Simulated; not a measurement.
# In3F7: what a guessed cell relaxes into, part 3 of 4

Aim: relax a trial structure of In3F7 and see where it ends.

DFT PBE, scalar-relativistic, plane waves, PAW. Earlier steps stand in the parts before.

### Step 4. Relaxation on the finer mesh

The end of the coarse run is made exact in the group found at a tolerance of 0.06 Å and reduced to its primitive cell.

Input file input.yaml:

```yaml
crystal:
  lattice:
    - [3.165362581, 1.8275229382, 8.7179006818]
    - [-3.165362581, 1.8275229382, 8.7179006818]
    - [0.0, -3.6550458765, 8.7179006818]
  atoms:
    - { symbol: In, position: [0.4170632031, 0.4170632031, 0.4170632031] }
    - { symbol: In, position: [0.5829367969, 0.5829367969, 0.5829367969] }
    - { symbol: In, position: [0.0, 0.0, 0.0] }
    - { symbol: F, position: [0.5, 0.5, 0.5] }
    - { symbol: F, position: [0.2046353426, 0.2046353426, 0.7302212537] }
    - { symbol: F, position: [0.7302212537, 0.2046353426, 0.2046353426] }
    - { symbol: F, position: [0.2046353426, 0.7302212537, 0.2046353426] }
    - { symbol: F, position: [0.7953646574, 0.2697787463, 0.7953646574] }
    - { symbol: F, position: [0.2697787463, 0.7953646574, 0.7953646574] }
    - { symbol: F, position: [0.7953646574, 0.7953646574, 0.2697787463] }
basis:
  ecutwfc: 420
kpoints:
  mp_grid: { grid: [6, 6, 6] }
hamiltonian:
  xc: pbe
scf:
  occupations: { method: gaussian, width: 0.01 }
output:
  forces: true
  stress: true
  eigenvalues: true
relax:
  adjacent_minimum: "off"
  f_tol: 0.01
  max_steps: 80
  cell: { stress_tol: 0.05 }
```

Run with:

```console
$ dft run input.yaml --threads 1 --pin off --max-ram 2560MiB --backend cpu --events-out ev --progress --plain --runs-dir out
```

What it wrote:

```text
Warning: RAYON_NUM_THREADS=1 ignored (pool sized by the plan → 1); use --threads N
basis.fft_grid_basis auto: the FFT boxes are laid along the combinations [[1, 0, -1], [0, 1, -1], [0, 0, 1]] of the cell's own vectors, 6.331, 6.331 and 9.453 Å long. The dense box has 45×45×64 points. Along the cell's own vectors, as sized, it would have 64×64×64, 2.02 times as many. Of the 12 symmetry operations that the crystal satisfies within crystal.symmetry.tolerance (time reversal apart; of a slab, those that keep its plane) the dense box along the cell's own vectors carries 12, and the one as laid loses 8 of those. basis.fft_grid_basis: typed keeps the cell's own vectors: state it where this run's energies or levels are differenced outside the engine with another run's, or held beside a run that keeps those vectors.
Engine: dft, aarch64-unknown-linux-gnu
Pseudopotentials: kind: paw
Pseudopotential: In, paw, valence charge 13, recommended cutoff 420 eV (normal), In.paw
Pseudopotential: F, paw, valence charge 7, recommended cutoff 420 eV (normal), F.paw
Functional definition: PBE
  parameter kappa = 0.804
  parameter beta = 0.06672455060314922
  exchange = pbe_x(kappa = kappa, mu = beta*pi^2/3)
  correlation = pbe_c(beta = beta)
Crystal: 10 atoms, lattice volume = 302.586 Å³
Basis set: ecut = 420 eV, 5909 PW (Γ), FFT grids on a1−a3, a2−a3, a3, exchange–correlation on 90×90×128 points (8 copies of the dense FFT grid, shifted against one another)
Bands: 54, of which v1, the nominal top of the filled ones, is band 44 counted from 1 (43 counted from 0)
Symmetry: 12 space group operations
Space group: R-3m (ITA 166), of the structure as read, at distance tolerance 6.7e-5 Å
k-points: 32 of 216
Non-local potential: In, projectors of the file, l = 0: 2, l = 1: 2, l = 2: 2, l = 3: 2
Non-local potential: F, projectors of the file, l = 0: 2, l = 1: 2, l = 2: 1
PAW form: soft (Blöchl's): semilocal exchange-correlation on the pseudo side does not see the compensation charge
PAW one-centre angular grid: In, 590 points (default); XC on 64 Gauss nodes
PAW one-centre angular grid: F, 110 points (default); XC on 64 Gauss nodes
Initial density: superposition of atomic densities (neutral atoms: chi_scale 0, normalization atom), corrected by the library's trained network
Initial wavefunctions: pseudopotential atomic-orbital guess
Functional: x = pbe(κ = 0.804, μ = 0.2195149727645171), c = pbe(β = 0.06672455060314922)
SCF iter   1: F=—  HF=-22454.408494 eV  |F-HF|=—  |Δ(HF+E_count)|=         —  Δρ=4.31e-3  dr2=4.83e-2  ethr=1.77e-3  ⟨swp⟩=6.5  Hψ=6538  notcnv=0  defer=13
preconditioner: auto → LDOS  [insulator: Δε(μ)=0.160 eV  Ē_g=15.745 eV  σ=0.010 eV  W_gap=0.51  n_scr=54 (ndim 8)  ℏωp=20.0 eV  f_vac=0.482  D(μ)=8.43/eV (n_scr^D=60)  ε∞_Penn≈2.6  β→1.0]
SCF iter   2: F=—  HF=-22454.402831 eV  |F-HF|=—  |Δ(HF+E_count)|=   5.66e-3  Δρ=2.56e-3  dr2=2.15e-2  ethr=5.49e-5  ⟨swp⟩=3.4  Hψ=3943  notcnv=0  defer=65
SCF iter   3: F=—  HF=-22454.398938 eV  |F-HF|=—  |Δ(HF+E_count)|=   3.89e-3  Δρ=1.22e-3  dr2=7.41e-3  ethr=2.45e-5  ⟨swp⟩=3.1  Hψ=3356  notcnv=0  defer=65
SCF iter   4: F=—  HF=-22454.398304 eV  |F-HF|=—  |Δ(HF+E_count)|=   6.34e-4  Δρ=9.23e-4  dr2=3.26e-3  ethr=8.42e-6  ⟨swp⟩=3.0  Hψ=3209  notcnv=0  defer=65
SCF iter   5: F=—  HF=-22454.397906 eV  |F-HF|=—  |Δ(HF+E_count)|=   3.98e-4  Δρ=3.70e-4  dr2=4.61e-4  ethr=3.71e-6  ⟨swp⟩=3.0  Hψ=3492  notcnv=0  defer=65
SCF iter   6: F=—  HF=-22454.397886 eV  |F-HF|=—  |Δ(HF+E_count)|=   2.09e-5  Δρ=1.19e-4  dr2=4.79e-5  ethr=5.24e-7  ⟨swp⟩=2.8  Hψ=2825  notcnv=0  defer=65
SCF iter   7: F=—  HF=-22454.397893 eV  |F-HF|=—  |Δ(HF+E_count)|=   7.48e-6  Δρ=4.50e-5  dr2=6.03e-6  ethr=5.44e-8  ⟨swp⟩=2.0  Hψ=3098  notcnv=0  defer=65
SCF iter   8: F=—  HF=-22454.397891 eV  |F-HF|=—  |Δ(HF+E_count)|=   2.44e-6  Δρ=1.42e-5  dr2=5.63e-7  ethr=6.85e-9  ⟨swp⟩=2.0  Hψ=2985  notcnv=0  defer=65
SCF iter   9: F=-22454.397891 eV  HF=-22454.397891 eV  |F-HF|=5.79e-8  |Δ(HF+E_count)|=   1.99e-7  Δρ=5.58e-6  dr2=9.41e-8  ethr=1.14e-10  ⟨swp⟩=10.5  Hψ=7887  notcnv=0
SCF 1 converged in 9 iterations: F = -22454.397891 eV  dr2 = 9.41e-8
relax step   1: F+E_penalty+E_count = -22454.39789074 eV  Δ(F+E_penalty+E_count) = +0.000e0 eV  max|allowed force component| = 3.100e-2 eV/Å  Δτ_max = 0.0000 Å  P = +0.088 GPa  Ω = 302.586 Å³  (9 SCF iters, dr2 threshold 1.00e-7 eV, accepted)
Crystal: 10 atoms, lattice volume = 302.916 Å³
Basis set: ecut = 420 eV, 5921 PW (Γ), FFT grids on a1−a3, a2−a3, a3, exchange–correlation on 90×90×128 points (8 copies of the dense FFT grid, shifted against one another)
Initial density: handed on by an earlier stage of this run
Initial wavefunctions: those handed on with the density
iter 1 solved again at ethr=5.77e-7 eV; its pass at ethr=3.10e-3 eV (dr2=5.07e-4 eV) is discarded
SCF iter   1: F=—  HF=-22454.398361 eV  |F-HF|=—  |Δ(HF+E_count)|=         —  Δρ=4.21e-4  dr2=4.28e-4  ethr=5.77e-7  ⟨swp⟩=3.9  Hψ=7028  notcnv=0
preconditioner: auto → LDOS  [insulator: Δε(μ)=0.031 eV  Ē_g=15.792 eV  σ=0.010 eV  W_gap=0.58  n_scr=54 (ndim 8)  ℏωp=20.0 eV  f_vac=0.482  D(μ)=6.13/eV (n_scr^D=28)  ε∞_Penn≈2.6  β→1.0]
SCF iter   2: F=—  HF=-22454.398355 eV  |F-HF|=—  |Δ(HF+E_count)|=   6.09e-6  Δρ=3.28e-4  dr2=3.36e-4  ethr=4.87e-7  ⟨swp⟩=2.8  Hψ=3476  notcnv=0
SCF iter   3: F=—  HF=-22454.398236 eV  |F-HF|=—  |Δ(HF+E_count)|=   1.19e-4  Δρ=6.60e-5  dr2=2.00e-5  ethr=3.82e-7  ⟨swp⟩=2.0  Hψ=3233  notcnv=0
SCF iter   4: F=—  HF=-22454.398238 eV  |F-HF|=—  |Δ(HF+E_count)|=   2.18e-6  Δρ=5.12e-5  dr2=9.68e-6  ethr=2.27e-8  ⟨swp⟩=2.1  Hψ=3088  notcnv=0
SCF iter   5: F=—  HF=-22454.398237 eV  |F-HF|=—  |Δ(HF+E_count)|=   1.03e-6  Δρ=2.19e-5  dr2=1.83e-6  ethr=1.10e-8  ⟨swp⟩=2.3  Hψ=2831  notcnv=0
SCF iter   6: F=—  HF=-22454.398238 eV  |F-HF|=—  |Δ(HF+E_count)|=   1.17e-6  Δρ=8.48e-6  dr2=2.12e-7  ethr=2.08e-9  ⟨swp⟩=2.2  Hψ=2613  notcnv=0
SCF iter   7: F=-22454.398238 eV  HF=-22454.398238 eV  |F-HF|=2.01e-8  |Δ(HF+E_count)|=   1.74e-8  Δρ=2.64e-6  dr2=3.33e-8  ethr=1.57e-10  ⟨swp⟩=6.1  Hψ=6863  notcnv=0
SCF 2 converged in 7 iterations: F = -22454.398238 eV  dr2 = 3.33e-8
relax step   2: F+E_penalty+E_count = -22454.39823792 eV  Δ(F+E_penalty+E_count) = -3.472e-4 eV  max|allowed force component| = 1.214e-2 eV/Å  Δτ_max = 0.0027 Å  P = +0.005 GPa  Ω = 302.916 Å³  energy of the carried Pulay correction = -6.498e-4 eV  (7 SCF iters, dr2 threshold 1.38e-7 eV, accepted)
Crystal: 10 atoms, lattice volume = 302.811 Å³
iter 1 solved again at ethr=2.68e-6 eV; its pass at ethr=3.10e-3 eV (dr2=2.36e-3 eV) is discarded
SCF iter   1: F=—  HF=-22454.399648 eV  |F-HF|=—  |Δ(HF+E_count)|=         —  Δρ=9.52e-4  dr2=2.25e-3  ethr=2.68e-6  ⟨swp⟩=3.9  Hψ=7408  notcnv=0
preconditioner: auto → LDOS  [insulator: Δε(μ)=0.023 eV  Ē_g=15.789 eV  σ=0.010 eV  W_gap=0.58  n_scr=54 (ndim 8)  ℏωp=20.0 eV  f_vac=0.481  D(μ)=6.16/eV (n_scr^D=28)  ε∞_Penn≈2.6  β→1.0]
SCF iter   2: F=—  HF=-22454.399528 eV  |F-HF|=—  |Δ(HF+E_count)|=   1.20e-4  Δρ=7.67e-4  dr2=1.74e-3  ethr=2.56e-6  ⟨swp⟩=3.7  Hψ=3581  notcnv=0
SCF iter   3: F=—  HF=-22454.398922 eV  |F-HF|=—  |Δ(HF+E_count)|=   6.06e-4  Δρ=1.64e-4  dr2=1.20e-4  ethr=1.97e-6  ⟨swp⟩=3.0  Hψ=3361  notcnv=0
SCF iter   4: F=—  HF=-22454.398921 eV  |F-HF|=—  |Δ(HF+E_count)|=   2.31e-7  Δρ=1.28e-4  dr2=6.68e-5  ethr=1.37e-7  ⟨swp⟩=2.0  Hψ=2066  notcnv=0
SCF iter   5: F=—  HF=-22454.398867 eV  |F-HF|=—  |Δ(HF+E_count)|=   5.47e-5  Δρ=5.05e-5  dr2=7.74e-6  ethr=7.59e-8  ⟨swp⟩=2.2  Hψ=2750  notcnv=0
SCF iter   6: F=—  HF=-22454.398921 eV  |F-HF|=—  |Δ(HF+E_count)|=   5.47e-5  Δρ=1.57e-5  dr2=6.82e-7  ethr=8.79e-9  ⟨swp⟩=2.7  Hψ=3059  notcnv=0
SCF iter   7: F=—  HF=-22454.398921 eV  |F-HF|=—  |Δ(HF+E_count)|=   7.02e-8  Δρ=4.15e-6  dr2=5.22e-8  ethr=7.76e-10  ⟨swp⟩=2.0  Hψ=2914  notcnv=0
SCF iter   8: F=-22454.398921 eV  HF=-22454.398921 eV  |F-HF|=7.47e-9  |Δ(HF+E_count)|=   1.95e-8  Δρ=1.81e-6  dr2=1.06e-8  ethr=1.67e-11  ⟨swp⟩=6.9  Hψ=6862  notcnv=0
SCF 3 converged in 8 iterations: F = -22454.398921 eV  dr2 = 1.06e-8
relax step   3: F+E_penalty+E_count = -22454.39892127 eV  Δ(F+E_penalty+E_count) = -6.833e-4 eV  max|allowed force component| = 5.980e-3 eV/Å  Δτ_max = 0.0057 Å  P = -0.026 GPa  Ω = 302.811 Å³  energy of the carried Pulay correction = -4.423e-4 eV  (8 SCF iters, dr2 threshold 1.47e-8 eV, accepted)
Initial wavefunctions: pseudopotential atomic-orbital guess (no wavefunctions were taken with the density)
iter 1 solved again at ethr=5.96e-8 eV; its pass at ethr=3.10e-3 eV (dr2=5.25e-5 eV) is discarded
SCF iter   1: F=—  HF=-22454.399409 eV  |F-HF|=—  |Δ(HF+E_count)|=         —  Δρ=5.30e-5  dr2=9.57e-7  ethr=5.96e-8  ⟨swp⟩=4.0  Hψ=11924  notcnv=0
preconditioner: auto → LDOS  [insulator: Δε(μ)=0.029 eV  Ē_g=15.786 eV  σ=0.010 eV  W_gap=0.58  n_scr=54 (ndim 8)  ℏωp=20.0 eV  f_vac=0.481  D(μ)=6.13/eV (n_scr^D=28)  ε∞_Penn≈2.6  β→1.0]
SCF iter   2: F=—  HF=-22454.399753 eV  |F-HF|=—  |Δ(HF+E_count)|=   3.44e-4  Δρ=8.80e-6  dr2=3.00e-7  ethr=1.09e-9  ⟨swp⟩=4.5  Hψ=4550  notcnv=0
SCF iter   3: F=—  HF=-22454.399751 eV  |F-HF|=—  |Δ(HF+E_count)|=   1.92e-6  Δρ=3.37e-6  dr2=4.31e-8  ethr=3.41e-10  ⟨swp⟩=2.2  Hψ=3333  notcnv=0
SCF iter   4: F=—  HF=-22454.399752 eV  |F-HF|=—  |Δ(HF+E_count)|=   8.80e-7  Δρ=2.11e-6  dr2=1.83e-8  ethr=4.90e-11  ⟨swp⟩=2.0  Hψ=3092  notcnv=0
SCF iter   5: F=—  HF=-22454.399752 eV  |F-HF|=—  |Δ(HF+E_count)|=   2.69e-8  Δρ=5.90e-7  dr2=1.38e-9  ethr=2.08e-11  ⟨swp⟩=2.0  Hψ=2914  notcnv=0
SCF iter   6: F=—  HF=-22454.399752 eV  |F-HF|=—  |Δ(HF+E_count)|=  1.82e-11  Δρ=3.48e-7  dr2=4.05e-10  ethr=1.57e-12  ⟨swp⟩=2.0  Hψ=3060  notcnv=0
SCF iter   7: F=-22454.399752 eV  HF=-22454.399752 eV  |F-HF|=1.09e-11  |Δ(HF+E_count)|=  4.73e-11  Δρ=1.37e-7  dr2=7.55e-11  ethr=1.00e-12  ⟨swp⟩=3.0  Hψ=5791  notcnv=0
SCF 4 converged in 7 iterations: F = -22454.399752 eV  dr2 = 7.55e-11
relax step   4: F+E_penalty+E_count = -22454.39975214 eV  Δ(F+E_penalty+E_count) = -8.309e-4 eV  max|allowed force component| = 6.004e-3 eV/Å  Δτ_max = 0.0000 Å  P = -0.021 GPa  Ω = 302.811 Å³  stress off target by 4.31e-2 GPa  SCF on the basis re-selected at this cell (its energy is not comparable with the rows above)  (7 SCF iters)
basis re-selected at this cell: Δ(F+E_penalty+E_count) = -8.309e-4 eV, ΔP = +0.004 GPa vs the last step (what re-selecting the basis moved, of the pressure what is left beyond the Pulay correction that the steps carried, after the strain that the cell walked since its last selection, with what the two solves' SCF thresholds leave and, on support functions, any second-order correction that the steps lacked; it is no measure of the basis error at this ecutwfc). This SCF's stress stands 4.31e-2 GPa from its target on what of the cell is left free (relax.cell.stress_tol is 5.00e-2 GPa) and its largest allowed force component is 6.00e-3 eV/Å (relax.f_tol is 1.00e-2 eV/Å): within both
SCF converged after 7 iterations
Free energy (F): -22454.399752 eV
Harris-Foulkes:  -22454.399752 eV  (|F-HF|=1.09e-11)
Internal energy: -22454.399445 eV  (E = F + TS)
E sigma→0 (E₀):  -22454.399599 eV
Entropy (-TS):   -0.000307 eV (-0.031 meV/atom)
Fermi energy:    0.552113 eV
--- Per-component energies (eV) ---
  E_band       = -913.858153
  E_kinetic    = 2167.271540
  E_local      = -13839.807476  (includes V_loc(G=0)·N_el)
  E_nonlocal   = 1623.664675
  E_hartree    = 5761.818203
  E_xc         = -1196.166387
  E_vxc        = -1002.830328  (∫ρ·V_xc dr)
  E_paw        = -13877.406360  (= ΣΔE_a)
  E_vpaw       = -1385.807576  (= ΣTr[D̂ρ^β])
  E_aug_tail   = 0.014327  (compensation charges beyond the density's cutoff)
  E_ewald      = -3093.787967
  E_smearing   = -0.000307  (= −TS)
  E_closure    = 0.000000  (closes the sum)
  Σ components = -22454.399752   (vs F -22454.399752, Δ=0.00e0)
--- Forces (eV/Å), atoms counted from 1 ---
  atom   1  In    -0.00000000     0.00000000    -0.00395525
  atom   2  In     0.00000000    -0.00000000     0.00395525
  atom   3  In    -0.00000000    -0.00000000     0.00000000
  atom   4  F     -0.00000000     0.00000000     0.00000000
  atom   5  F     -0.00000000    -0.00600450    -0.00155473
  atom   6  F      0.00520005     0.00300225    -0.00155473
  atom   7  F     -0.00520005     0.00300225    -0.00155473
  atom   8  F      0.00520005    -0.00300225     0.00155473
  atom   9  F     -0.00520005    -0.00300225     0.00155473
  atom  10  F      0.00000000     0.00600450     0.00155473
  max |Σ_I F_I| component: 9.54e-18 eV/Å
--- Stress (GPa, compression-positive) ---
       -0.043098       0.000000       0.000000
        0.000000      -0.043098      -0.000000
        0.000000      -0.000000       0.021955
  P = ⅓ Tr σ = -0.0214 GPa (-0.214 kbar)
--- Band table (eV; the first three rows and the last of 32) ---
  k-point 0: bands = ["-23.0476", "-23.0043", "-22.8295", "-22.8295", "-22.8192", "-22.7896", "-22.7896", "-13.9666", "-13.9666", "-13.7309", "-13.6527", "-13.6527", "-13.6469", "-13.6219", "-13.6219", "-13.5971", "-13.5971", "-13.5796", "-13.5796", "-13.4504", "-13.2724", "-13.2724", "-7.7857", "-6.9894", "-5.5606", "-5.5368", "-5.5368", "-4.2984", "-4.2984", "-4.1888", "-3.9846", "-3.9846", "-3.9487", "-3.9487", "-3.7747", "-3.7169", "-3.7169", "-3.6369", "-3.6369", "-3.5699", "-3.3587", "-3.3587", "-3.3263", "-0.7912", "1.4012", "3.6379", "5.4773", "5.6647", "5.6647", "6.0826", "6.0826", "6.2612", "6.7831", "7.4749"]
  k-point 1: bands = ["-23.0418", "-23.0039", "-22.8421", "-22.8293", "-22.8067", "-22.7959", "-22.7899", "-13.9674", "-13.9373", "-13.7290", "-13.6525", "-13.6510", "-13.6478", "-13.6251", "-13.6194", "-13.5979", "-13.5969", "-13.5814", "-13.5809", "-13.4502", "-13.3189", "-13.2738", "-7.6776", "-6.8817", "-5.6827", "-5.5414", "-5.5070", "-4.3935", "-4.3015", "-4.1744", "-4.0347", "-4.0304", "-3.9564", "-3.9095", "-3.7794", "-3.7627", "-3.6974", "-3.6796", "-3.6444", "-3.5878", "-3.4034", "-3.3707", "-3.3439", "-0.5400", "1.4819", "3.5892", "4.9326", "5.6126", "5.6634", "6.0370", "6.1561", "6.3918", "7.0256", "7.7030"]
  k-point 2: bands = ["-23.0299", "-23.0022", "-22.8532", "-22.8289", "-22.8133", "-22.7921", "-22.7905", "-13.9691", "-13.8674", "-13.7192", "-13.6515", "-13.6500", "-13.6444", "-13.6266", "-13.6188", "-13.6003", "-13.5962", "-13.5843", "-13.5815", "-13.4503", "-13.4341", "-13.2766", "-7.3910", "-6.6485", "-6.0385", "-5.4779", "-5.4422", "-4.6833", "-4.3459", "-4.1466", "-4.1052", "-4.0010", "-3.9680", "-3.8808", "-3.8723", "-3.7878", "-3.7389", "-3.7294", "-3.6402", "-3.6053", "-3.4486", "-3.4210", "-3.3478", "-0.0043", "1.5861", "3.3057", "4.8825", "5.1846", "5.5707", "5.8772", "5.9498", "6.6368", "7.1624", "7.8941"]
  k-point 31: bands = ["-23.0303", "-23.0240", "-22.8295", "-22.8295", "-22.8168", "-22.7896", "-22.7896", "-13.9694", "-13.9694", "-13.7391", "-13.6544", "-13.6544", "-13.6393", "-13.6211", "-13.6211", "-13.5859", "-13.5859", "-13.5818", "-13.5818", "-13.4487", "-13.2781", "-13.2781", "-7.9188", "-6.6633", "-5.7591", "-5.5075", "-5.5075", "-4.4232", "-4.4232", "-4.1539", "-4.0084", "-4.0084", "-3.9278", "-3.8240", "-3.8240", "-3.7175", "-3.7175", "-3.6386", "-3.6386", "-3.5698", "-3.3584", "-3.3584", "-3.3266", "0.1279", "0.2423", "4.5154", "5.1486", "5.7215", "5.7215", "5.9891", "5.9891", "6.4401", "6.6612", "7.4665"]
--- Relaxed structure (3 steps of the walk, 3 accepted, 1 SCFs on fresh bases) ---
  F+E_penalty+E_count = -22454.39975214 eV   max|allowed force component| = 6.004e-3 eV/Å   (the final SCF, on the basis selected at the relaxed cell)
  cell:  # Å, volume = 302.8107 Å³
    - [3.1564165732874545, 1.8223579582453335, 8.773884304735464]
    - [-3.1564165732874545, 1.8223579582453335, 8.773884304735464]
    - [-2.4848820250759276e-33, -3.6447159165409886, 8.773884304725012]
  atoms:
    - { symbol: In, position: [0.4173810969512921, 0.4173810969512921, 0.4173810969512921] }
    - { symbol: In, position: [0.5826189030487081, 0.5826189030487081, 0.5826189030487082] }
    - { symbol: In, position: [2.2202368961361456e-20, 1.651127615608225e-21, 5.994115926772842e-21] }
    - { symbol: F, position: [0.5, 0.5, 0.5000000000000001] }
    - { symbol: F, position: [0.2050437122841128, 0.2050437122841128, 0.7291234825387415] }
    - { symbol: F, position: [0.7291234825387413, 0.20504371228411278, 0.2050437122841127] }
    - { symbol: F, position: [0.20504371228411278, 0.7291234825387413, 0.2050437122841127] }
    - { symbol: F, position: [0.7949562877158871, 0.2708765174612587, 0.7949562877158871] }
    - { symbol: F, position: [0.2708765174612587, 0.7949562877158871, 0.7949562877158871] }
    - { symbol: F, position: [0.7949562877158872, 0.7949562877158872, 0.2708765174612586] }
```

Run time: 2.4 min. Hardware: 1 thread of Arm Neoverse V1, shared host; peak memory 0.72 GiB.

Step by step:

| step | E - E(step 1) (eV/cell) | largest force component (eV/Å) | pressure (GPa) | volume (Å³) |
| --- | --- | --- | --- | --- |
| 1 | 0.0000 | 0.0310 | 0.09 | 302.59 |
| 2 | -0.0003 | 0.0121 | 0.00 | 302.92 |
| 3 | -0.0010 | 0.0060 | -0.03 | 302.81 |
| 4 | -0.0019 | 0.0060 | -0.02 | 302.81 |

Step 1 is the start. Step 4 repeats the geometry before it on a plane-wave basis chosen anew for that cell, so its energy need not be comparable with the rows above.

Lengths and angles in the start's conventional setting:

|  | before | after | change |
| --- | --- | --- | --- |
| a (Å) | 6.331 | 6.313 | -0.3 % |
| b (Å) | 6.331 | 6.313 | -0.3 % |
| c (Å) | 26.154 | 26.322 | +0.6 % |
| volume (Å³/atom) | 30.26 | 30.28 | +0.1 % |
| shortest distance (Å) | 2.118 | 2.121 | +0.2 % |
| space group (0.01 Å) | R-3m | R-3m | same |

Forces and stress were held to the start's 12 operations: a distortion of lower symmetry was not tested.

(Continued in part 4 of 4.)
